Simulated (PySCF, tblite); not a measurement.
# C3H18Ge2OSi2Sn, a cluster model of a defect (Sn site with back bonds C, C[SiH3], [GeH3]): infrared bands, NMR shifts, core binding energies and electronic excitations, part 2 of 2

tblite 0.8.0 and PySCF 2.14.0. Atoms count from 0, parts from 1.

## 5. Core-electron binding energies: SCAN, X2C

What the job is given:

```
{"job": {"kind": "xps", "holes": 3}, "charge": 0, "multiplicity": 1}
Sn     0.215131    -0.480984     0.443172
C      2.295100    -0.414620    -0.276890
C     -0.986250    -0.863175    -1.376975
Si    -0.489124    -2.408447    -2.357174
Ge     0.090911    -2.698872     1.787176
Si    -0.351136     1.762448     1.545179
C     -2.200076     1.902652     1.913644
O      0.042446     2.875203     0.445790
Ge     0.975205     3.154393    -0.996069
H      2.984917    -0.228592     0.541611
H      2.415388     0.382195    -1.007434
H      2.571627    -1.354140    -0.746279
H     -2.028468    -0.955549    -1.073349
H     -0.920680     0.020034    -2.011469
H     -0.444450    -3.559272    -1.452945
H      0.819922    -2.206392    -2.982014
H     -1.487347    -2.635410    -3.408031
H      0.232894    -2.610067     3.278295
H     -1.187919    -3.462576     1.624125
H      1.133220    -3.705825     1.409780
H      0.508107     1.994240     2.706912
H     -2.494165     1.193330     2.680593
H     -2.436041     2.900696     2.268630
H     -2.803934     1.713925     1.029744
H      0.569157     2.114283    -1.990670
H      0.561668     4.533389    -1.386676
H      2.413897     3.037135    -0.608676
```

Level: delta-SCF UKS SCAN, pcX-2 on the ionised atom, pcseg-1 elsewhere, spin-free X2C.

Standard output:

```text
ground state, core basis on atom 1 (C), 303 functions
  cycle   1  E = -11144.74620226  |g| = 9.97e-01
  cycle   2  E = -11143.98580376  |g| = 2.06e+00
  cycle   3  E = -11144.94640773  |g| = 3.33e-01
  cycle   4  E = -11144.97071044  |g| = 1.07e-01
  cycle   5  E = -11144.97329074  |g| = 4.28e-02
  cycle   6  E = -11144.97387196  |g| = 1.13e-02
  cycle   7  E = -11144.97390721  |g| = 3.45e-03
  cycle   8  E = -11144.97391017  |g| = 1.40e-03
  cycle   9  E = -11144.97391579  |g| = 4.93e-04
  E(ground) = -11145.00974624 Eh
hole in C 1s of atom 1
  cycle   1  E = -11133.74243433  |g| = 1.51e+00
  cycle   2  E = -11132.96563721  |g| = 1.85e+00
  cycle   3  E = -11134.28130404  |g| = 3.47e-01
  cycle   4  E = -11134.32138654  |g| = 1.78e-01
  cycle   5  E = -11134.33906522  |g| = 6.54e-02
  cycle   6  E = -11134.34093845  |g| = 2.54e-02
  cycle   7  E = -11134.34126814  |g| = 8.88e-03
  cycle   8  E = -11134.34129787  |g| = 4.59e-03
  cycle   9  E = -11134.34130917  |g| = 1.50e-03
  cycle  10  E = -11134.34130823  |g| = 7.76e-04
  cycle  11  E = -11134.34130982  |g| = 2.59e-04
  E(ion) = -11134.37556302 Eh   <S^2> = 0.7689   hole on atom = 1.000   binding energy = 289.371 eV
ground state, core basis on atom 2 (C), 303 functions
  cycle   1  E = -11144.97397406  |g| = 5.75e-02
  cycle   2  E = -11144.97383400  |g| = 2.76e-02
  cycle   3  E = -11144.97372077  |g| = 3.29e-02
  cycle   4  E = -11144.97405802  |g| = 2.89e-03
  cycle   5  E = -11144.97405824  |g| = 7.16e-04
  cycle   6  E = -11144.97406016  |g| = 1.51e-04
  E(ground) = -11145.01013240 Eh
hole in C 1s of atom 2
  cycle   1  E = -11133.73759367  |g| = 1.52e+00
  cycle   2  E = -11132.70800065  |g| = 1.99e+00
  cycle   3  E = -11134.27529593  |g| = 3.79e-01
  cycle   4  E = -11134.32868380  |g| = 1.87e-01
  cycle   5  E = -11134.34677780  |g| = 8.25e-02
  cycle   6  E = -11134.34952500  |g| = 2.87e-02
  cycle   7  E = -11134.34986956  |g| = 9.69e-03
  cycle   8  E = -11134.34991120  |g| = 4.46e-03
  cycle   9  E = -11134.34992363  |g| = 1.16e-03
  cycle  10  E = -11134.34992381  |g| = 5.75e-04
  cycle  11  E = -11134.34992741  |g| = 2.13e-04
  E(ion) = -11134.38451900 Eh   <S^2> = 0.7712   hole on atom = 1.000   binding energy = 289.138 eV
ground state, core basis on atom 5 (Si), 314 functions
  cycle   1  E = -11145.07521194  |g| = 2.88e-01
  cycle   2  E = -11145.07523966  |g| = 4.58e-02
  cycle   3  E = -11145.07503033  |g| = 4.52e-02
  cycle   4  E = -11145.07545528  |g| = 1.63e-02
  cycle   5  E = -11145.07551916  |g| = 2.96e-03
  cycle   6  E = -11145.07551761  |g| = 5.25e-04
  cycle   7  E = -11145.07551824  |g| = 1.50e-04
  E(ground) = -11145.07046561 Eh
hole in Si 2p of atom 5
  cycle   1  E = -11140.79405082  |g| = 1.25e+00
  cycle   2  E = -11139.28221654  |g| = 1.79e+00
  cycle   3  E = -11140.87067238  |g| = 5.96e-01
  cycle   4  E = -11141.11973286  |g| = 2.26e-01
  cycle   5  E = -11141.13380297  |g| = 1.59e-01
  cycle   6  E = -11141.14497177  |g| = 3.75e-02
  cycle   7  E = -11141.14559700  |g| = 1.46e-02
  cycle   8  E = -11141.14570996  |g| = 4.95e-03
  cycle   9  E = -11141.14571878  |g| = 1.49e-03
  cycle  10  E = -11141.14571952  |g| = 7.74e-04
  cycle  11  E = -11141.14572267  |g| = 1.96e-04
  E(ion) = -11141.15092323 Eh   <S^2> = 0.7518   hole on atom = 1.002   binding energy = 106.656 eV
  2p3/2 = 106.404 eV   2p1/2 = 107.030 eV
```

Run time: 2 min. Hardware: 1 thread of Arm Neoverse V1, shared host; peak memory 0.94 GiB.

Atoms past Kr, which the light-atom basis doesn't hold, take an all-electron relativistic set.

Binding energies by hole, beside the orbital energy of the ground state; the difference holds orbital relaxation and, for a density functional, its self-interaction error:

```
       hole  stands for                    environment  ΔSCF (eV; 2p as the shell's mean)  −ε (eV)   ⟨S²⟩
  C1s on C1          C1       carbon bonded to Sn, 3 H                             289.37    273.3  0.769
  C1s on C2          C2   carbon bonded to Si, Sn, 2 H                             289.14    273.4  0.771
Si2p on Si5         Si5  silicon bonded to C, O, Sn, H                             106.61     96.6  0.752
```

With the spin-orbit splitting: Si5 2p3/2 106.40, 2p1/2 107.03 eV. The table gives each 2p level as the mean over the whole 2p shell (two parts 2p3/2, one part 2p1/2), which differs a little from the single hole in the log.

## 6. Ultraviolet spectrum: CAM-B3LYP/def2-SVP

The job, as its differences from that of step 5:

```diff
@@ -1,2 +1,2 @@
-{"job": {"kind": "xps", "holes": 3}, "charge": 0, "multiplicity": 1}
+{"job": {"kind": "uv", "xc": "CAM-B3LYP", "basis": "def2-SVP", "nstates": 6, "ntriplets": 2, "ip": false}, "charge": 0, "multiplicity": 1}
 Sn     0.215131    -0.480984     0.443172
```

With the program's defaults for keys left out, this is: TDDFT CAM-B3LYP/def2-SVP, vertical, gas phase, core orbitals frozen in the response.

Standard output:

```text
coarse grid: 100904 points
cycle   1  E = -5144.7069513384  dE = -2.170e+01  |g| = 2.991e+00  |ddm| = 9.487e+00
cycle   2  E = -5121.5980219834  dE =  2.311e+01  |g| = 1.065e+01  |ddm| = 2.287e+01
cycle   3  E = -5146.8153115251  dE = -2.522e+01  |g| = 8.542e-01  |ddm| = 2.147e+01
cycle   4  E = -5146.9147768574  dE = -9.947e-02  |g| = 6.116e-01  |ddm| = 1.330e+00
cycle   5  E = -5146.9783726462  dE = -6.360e-02  |g| = 8.533e-02  |ddm| = 5.120e-01
cycle   6  E = -5146.9799598155  dE = -1.587e-03  |g| = 3.555e-02  |ddm| = 1.173e-01
cycle   7  E = -5146.9801857024  dE = -2.259e-04  |g| = 9.638e-03  |ddm| = 3.768e-02
cycle   8  E = -5146.9802033707  dE = -1.767e-05  |g| = 1.943e-03  |ddm| = 1.137e-02
cycle   9  E = -5146.9802047096  dE = -1.339e-06  |g| = 8.411e-04  |ddm| = 3.851e-03
final grid: 205504 points
cycle  10  E = -5146.9800983157  dE = -1.385e-07  |g| = 8.676e-04  |ddm| = 3.011e-03
cycle  11  E = -5146.9800982548  dE =  6.093e-08  |g| = 1.012e-03  |ddm| = 1.914e-03
cycle  12  E = -5146.9800985327  dE = -2.779e-07  |g| = 5.115e-05  |ddm| = 9.652e-04
cycle  13  E = -5146.9800985336  dE = -8.913e-10  |g| = 2.145e-05  |ddm| = 9.756e-05
converged SCF energy = -5146.9800985336

Static polarisability (au): isotropic 179.166, principal 158.049 177.188 202.261

Singlet excitations
state   eV       nm        f      main configurations
  1   5.8063    213.5   0.05156   H->L 0.90
  2   6.0206    205.9   0.04756   H->L+1 0.93
  3   6.6054    187.7   0.08132   H-1->L+1 0.69, H-1->L 0.14, H-2->L 0.10
  4   6.7541    183.6   0.02132   H-1->L 0.58, H->L+2 0.09, H-2->L 0.09
  5   6.9059    179.5   0.10747   H-2->L 0.59, H-1->L+1 0.14, H->L+2 0.10
  6   6.9520    178.3   0.54818   H->L+2 0.59, H-2->L+1 0.10

Triplet excitations (Tamm-Dancoff, eV): 5.1590 5.3795
```

Wall time 3.2 min (1 thread of Arm Neoverse V1, shared host); peak memory 1.8 GiB.

Frontier orbitals and where they lie:

```csv
orbital,eV,atoms
HOMO−3,-9.74,"O7 40 %, C6 16 %, Si5 13 %"
HOMO−2,-8.96,"C1 34 %, Sn0 26 %, C2 21 %"
HOMO−1,-8.62,"Sn0 30 %, Ge4 28 %, C2 18 %"
HOMO,-8.02,"Sn0 30 %, Si5 23 %, O7 11 %"
LUMO,0.71,"Ge8 32 %, Sn0 21 %, Si5 17 %"
LUMO+1,0.96,"Sn0 41 %, Si5 10 %, Ge4 10 %"
LUMO+2,1.61,"Sn0 25 %, Si5 20 %, Ge4 19 %"
```

With each of the 6 states as a Gaussian band of 0.4 eV half-width at 1/e, the curve within the window shown has maxima at 179 nm (ε 29,000) L/(mol cm). Beyond the last state computed it falls off for lack of states. The curve at chosen wavelengths:

nm, ε (L/mol/cm) and a bar:
```
      171      15130 ################
      174      22503 #######################
      176      26343 ###########################
      179      28900 ##############################
      182      27215 ############################
      184      24289 #########################
      187      18674 ###################
      190      13199 ##############
      192      10201 ##########
      195       6972 #######
      198       5144 #####
      200       4516 ####
      203       4124 ####
      206       4041 ####
      209       3978 ####
      211       3865 ####
      214       3549 ###
      217       3079 ###
      219       2711 ###
      222       2136 ##
      225       1594 #
      227       1274 #
      230        875 #
      233        573 
      235        422 
      238        258
```

Ground-state properties from the same run:

| property | computed |
| --- | --- |
| dipole moment (D) | 2.50 |
| polarisability (Å³) | 26.55 |
| HOMO–LUMO gap (eV) | 8.73 |
| −ε(HOMO) (eV) | 8.02 |

## 7. Excited states and response: B97-2/def2-SVP+cc-pVDZ

The job, as its differences from that of step 6:

```diff
@@ -1,2 +1,2 @@
-{"job": {"kind": "uv", "xc": "CAM-B3LYP", "basis": "def2-SVP", "nstates": 6, "ntriplets": 2, "ip": false}, "charge": 0, "multiplicity": 1}
+{"job": {"kind": "uv", "xc": "B97-2", "basis": {"default": "cc-pVDZ", "Sn": "def2-SVP"}, "nstates": 1, "ntriplets": 0, "tda": false, "scf": {"guess": "minao"}}, "charge": 0, "multiplicity": 1}
 Sn     0.215131    -0.480984     0.443172
```

With the program's defaults for keys left out, this is: TDDFT B97-2/cc-pVDZ Sn:def2-SVP, vertical, gas phase, core orbitals frozen in the response.

Standard output:

```text
final grid: 205504 points
cycle   1  E = -5145.9540914669  dE = -2.096e+01  |g| = 3.297e+00  |ddm| = 1.281e+01
cycle   2  E = -5080.0961669612  dE =  6.586e+01  |g| = 9.325e+00  |ddm| = 3.495e+01
cycle   3  E = -5148.1713845465  dE = -6.808e+01  |g| = 1.650e+00  |ddm| = 3.423e+01
cycle   4  E = -5148.4268330521  dE = -2.554e-01  |g| = 1.527e+00  |ddm| = 4.116e+00
cycle   5  E = -5148.8781075537  dE = -4.513e-01  |g| = 3.563e-01  |ddm| = 2.191e+00
cycle   6  E = -5148.9113803995  dE = -3.327e-02  |g| = 1.278e-01  |ddm| = 8.806e-01
cycle   7  E = -5148.9161923743  dE = -4.812e-03  |g| = 3.648e-02  |ddm| = 3.594e-01
cycle   8  E = -5148.9165091992  dE = -3.168e-04  |g| = 1.021e-02  |ddm| = 7.532e-02
cycle   9  E = -5148.9165372196  dE = -2.802e-05  |g| = 3.442e-03  |ddm| = 2.405e-02
cycle  10  E = -5148.9165408231  dE = -3.604e-06  |g| = 9.582e-04  |ddm| = 7.483e-03
cycle  11  E = -5148.9165410692  dE = -2.460e-07  |g| = 2.297e-04  |ddm| = 2.130e-03
cycle  12  E = -5148.9165410845  dE = -1.537e-08  |g| = 6.807e-05  |ddm| = 5.457e-04
cycle  13  E = -5148.9165410853  dE = -7.512e-10  |g| = 5.576e-05  |ddm| = 2.127e-04
cycle  14  E = -5148.9165410860  dE = -7.403e-10  |g| = 3.251e-06  |ddm| = 8.833e-05
converged SCF energy = -5148.9165410860

Static polarisability (au): isotropic 184.763, principal 161.962 182.698 209.629

Singlet excitations
state   eV       nm        f      main configurations
  1   5.3925    229.9   0.03374   H->L 0.96
```

Run time: 1.9 min. Hardware: 1 thread of Arm Neoverse V1, shared host; peak memory 1.4 GiB.

In short: HOMO -6.58 eV, LUMO -0.34 eV; lowest singlet 5.39 eV.

## 8. Comparing the runs: electronic excitations

Excitations and ground-state properties, with basis size and wall time:

| run | lowest singlet (eV) | brightest (eV) | f | gap (eV) | α (Å³) | μ (D) | functions | time |
| --- | --- | --- | --- | --- | --- | --- | --- | --- |
| CAM-B3LYP/def2-SVP | 5.81 | 6.95 | 0.548 | 8.73 | 26.55 | 2.50 | 272 | 3.2 min |
| B97-2/def2-SVP+cc-pVDZ | 5.39 | 5.39 | 0.034 | 6.24 | 27.38 | 2.58 | 262 | 1.9 min |

## 9. What came out

This closing draws on all 2 parts.

```
                                                     quantity                                                                                            value
                    strongest single infrared mode (GFN2-xTB)                                                                                         795 cm⁻¹
              13C shifts against TMS (PBE0/def2-SVP+pcSseg-1)                                                                              3.7, -3.4, -9.8 ppm
               1H shifts against TMS (PBE0/def2-SVP+pcSseg-1)  5.89, 5.05, 5.04, 5.00, 4.26, 3.97, 3.91, 3.00, 2.92, 2.91, 0.91, 0.77, 0.60, 0.33 ppm and more
             29Si shifts against TMS (PBE0/def2-SVP+pcSseg-1)                                                                                   3.7, -73.1 ppm
           73Ge shifts against GeMe4 (PBE0/def2-SVP+pcSseg-1)                                                                                    -75, -380 ppm
              17O shifts against H2O (PBE0/def2-SVP+pcSseg-1)                                                                                          3.5 ppm
 C1s binding energies, SCAN/pcX-2 (standing for 2 of 3 atoms)                                                                          C1 289.37, C2 289.14 eV
Si2p binding energies, SCAN/pcX-2 (standing for 1 of 2 atoms)                                                                                    Si5 106.61 eV
                          lowest singlet (CAM-B3LYP/def2-SVP)                                                                      5.81 eV (214 nm), f = 0.052
                     brightest single state of those computed                                                                      state 6, 6.95 eV, f = 0.548
                                               lowest triplet                                                                                          5.16 eV
                                  range of the lowest singlet                                                                                  5.39 to 5.81 eV
```

**Reading.** No mode is imaginary at GFN2-xTB; the softest lies at 15 cm⁻¹. At PBE0/def2-SVP+pcSseg-1: The widest tensor belongs to Ge8: span 294 ppm, with a paramagnetic part of -1353 ppm. The C1s levels kept as sound span 0.23 eV, from C2 (carbon bonded to Si, Sn, 2 H) up to C1 (carbon bonded to Sn, 3 H). Only 2 of the 3 C atoms are covered by sound results. The lowest singlet, at 5.81 eV, is HOMO→LUMO 0.90 and is bright; of the 6 states computed, the strongest absorption comes from state 6 at 6.95 eV (the last computed, so partners may be missing). The lowest triplet lies 0.65 eV below the lowest singlet (triplets in Tamm-Dancoff, singlets in full TDDFT). Spin-orbit coupling, left out, mixes singlets and triplets in elements this heavy. The basis of CAM-B3LYP/def2-SVP has no diffuse functions, so Rydberg states are missing and the high states are unreliable. The lowest singlet runs from 5.39 eV (B97-2/def2-SVP+cc-pVDZ) to 5.81 eV (CAM-B3LYP/def2-SVP), while the orbital gap spans 6.24 to 8.73 eV. The lowest state need not be the same one in every run. The runs solved for a few states only, so the brightest column depends on that window. Tight-binding geometries are rough for metal atoms; that holds for every run here that uses one unrelaxed. Spin-orbit coupling is left out, which matters for shieldings and couplings at and beside the heavy atoms. A capped cluster stands for the solid here, so long-range fields and strain are missing, and bands or shifts of the capping hydrogens have no counterpart in it.
